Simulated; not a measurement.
# AlFH2OTe: rigid scan of one bond angle in Python

Aim: a rigid scan of one bond angle, for AlFH2OTe, run from a script. SMILES: [OH][Al]([F])[TeH].

Program: an electronic-structure code through its Python package. Level of theory: r2SCAN/def2-SVP. These are calculated values, not measurements.

### Step 1. The structure

Bond lengths: O1–Al2 1.853 Å, Al2–F3 1.778 Å, Al2–Te4 2.538 Å, O1–H5 1.006 Å, Te4–H6 1.727 Å. Angles: O1–Al2–F3 118.8°, O1–Al2–Te4 121.4°, F3–Al2–Te4 119.8°, Al2–O1–H5 103.3°, Al2–Te4–H6 93.2°.

No structure file is read: the coordinates are typed or built in the script.

### Step 2. The code

bend.py reads:

```python
"""Bending curve of AlFH2OTe."""

import dft as az
from ase import Atoms

atoms = Atoms(["O", "Al", "F", "Te", "H", "H"], positions=[
    (1.43, -0.3812, -1.2269),
    (0.2189, -0.6233, 0.1539),
    (0.7871, -1.3507, 1.6741),
    (-2.2116, 0.0681, -0.0815),
    (1.7373, 0.5683, -1.1012),
    (-1.9197, 1.6547, 0.5355),
])

# relax first, so that the scan starts from a minimum
first = (
    az.Crystal.molecule_from_ase(atoms).calculation()
    .basis(gaussian="def2-SVP")
    .functional("r2scan")
    .relax(force_tolerance=0.02, max_steps=80)
)
atoms.positions = first.run(threads=1, backend="cpu").report["positions_ang"]

rows = []
for angle in [90, 100, 110, 120, 135, 150, 165, 179]:
    bent = atoms.copy()
    bent.set_angle(1, 3, 5, angle, indices=[5])
    model = (
        az.Crystal.molecule_from_ase(bent).calculation()
        .basis(gaussian="def2-SVP")
        .functional("r2scan")
    )
    rows.append((angle, model.run(threads=1, backend="cpu").report["free_energy_ev"]))
floor = min(e for _, e in rows)
for angle, e in rows:
    print(f"angle Al1-Te3-H5 = {angle:3d} deg   {1000 * (e - floor):9.1f} meV")
```

### Step 3. What the engine is handed

The package turns the script's settings into the engine's input (first run):

```yaml
crystal:
  periodic: [false, false, false]
  atoms:
    - { symbol: O, position_ang: [1.43, -0.3812, -1.2269] }
    - { symbol: Al, position_ang: [0.2189, -0.6233, 0.1539] }
    - { symbol: F, position_ang: [0.7871, -1.3507, 1.6741] }
    - { symbol: Te, position_ang: [-2.2116, 0.0681, -0.0815] }
    - { symbol: H, position_ang: [1.7373, 0.5683, -1.1012] }
    - { symbol: H, position_ang: [-1.9197, 1.6547, 0.5355] }
basis:
  gaussian:
    orbitals: def2-SVP
hamiltonian:
  xc: r2scan
relax:
  f_tol: 0.02
  max_steps: 80
```

### Step 4. The run

Started as:

```bash
$ python bend.py
```

Output:

```text
angle Al1-Te3-H5 =  90 deg         0.0 meV
angle Al1-Te3-H5 = 100 deg        40.4 meV
angle Al1-Te3-H5 = 110 deg       162.5 meV
angle Al1-Te3-H5 = 120 deg       360.8 meV
angle Al1-Te3-H5 = 135 deg       775.9 meV
angle Al1-Te3-H5 = 150 deg      1273.3 meV
angle Al1-Te3-H5 = 165 deg      1731.6 meV
angle Al1-Te3-H5 = 179 deg      1946.1 meV
```

Wall time 2.5 min (1 thread of Arm Neoverse V1, shared host); peak memory 0.24 GiB.

### Step 5. Path of the relaxation of run 0

The steps of the relaxation:

| step | E - E(step 1) (eV) | largest force component (eV/Å) |
| --- | --- | --- |
| 1 | 0.0000 | 2.4994 |
| 2 | -0.2828 | 1.6162 |
| 3 | -0.3728 | 1.3555 |
| 4 | -0.5634 | 0.5605 |
| 5 | -0.6425 | 0.4393 |
| 6 | -0.6214 | 1.7488 |
| 7 | -0.6599 | 0.2892 |
| 8 | -0.7079 | 0.6098 |
| 9 | -0.7223 | 1.4643 |
| 10 | -0.8240 | 0.3461 |
| 11 | -0.8660 | 0.2485 |
| 12 | -0.8624 | 0.6529 |
| 13 | -0.8823 | 0.1587 |
| 14 | -0.8949 | 0.0762 |
| 15 | -0.8961 | 0.0541 |
| 16 | -0.8963 | 0.1553 |
| 17 | -0.8917 | 0.2954 |
| 18 | -0.9002 | 0.0229 |
| 19 | -0.9006 | 0.0169 |
| 20 | -0.9006 | 0.0580 |
| 21 | -0.9009 | 0.0105 |

Step 1 is the start. Steps 6, 12, 17, 20 were tried and not accepted.

Before: Bond lengths: O1–Al2 1.853 Å, Al2–F3 1.778 Å, Al2–Te4 2.538 Å, O1–H5 1.006 Å, Te4–H6 1.727 Å. Angles: O1–Al2–F3 118.8°, O1–Al2–Te4 121.4°, F3–Al2–Te4 119.8°, Al2–O1–H5 103.3°, Al2–Te4–H6 93.2°.

After: Bond lengths: O1–Al2 1.689 Å, Al2–F3 1.660 Å, Al2–Te4 2.516 Å, O1–H5 0.960 Å, Te4–H6 1.668 Å. Angles: O1–Al2–F3 117.1°, O1–Al2–Te4 127.0°, F3–Al2–Te4 115.9°, Al2–O1–H5 129.8°, Al2–Te4–H6 90.1°.

Run 0 is this relaxation; the runs after it count from 1.

### Step 6. The runs side by side

From the records of these 8 runs:

| run | energy from run 1 (eV) | SCF cycles | CPU time (s) |
| --- | --- | --- | --- |
| 1 | 0.0000 | 17 | 4.6 |
| 2 | 0.0404 | 17 | 4.4 |
| 3 | 0.1625 | 17 | 4.4 |
| 4 | 0.3608 | 17 | 4.3 |
| 5 | 0.7759 | 17 | 4.3 |
| 6 | 1.2733 | 17 | 4.8 |
| 7 | 1.7316 | 16 | 4.1 |
| 8 | 1.9461 | 16 | 4 |

### Step 7. What came out

```
                     quantity                    value
                runs compared                        8
angle Al1-Te3-H5 (as printed)  179 deg      1946.1 meV
```

**Reading.** All 8 runs converged, in 16 to 17 cycles. Run 0: The relaxation took 16 moves; the largest shift is 1.025 Å, of atom 6 (H). So large a move can change the bonding: the results belong to the relaxed structure. Caveats:
- The scan is rigid, and the energies are electronic, in a modest basis. The zero is the lowest point of the grid, which needn't be the minimum.
- def2 sets replace the cores of elements past krypton by effective core potentials.
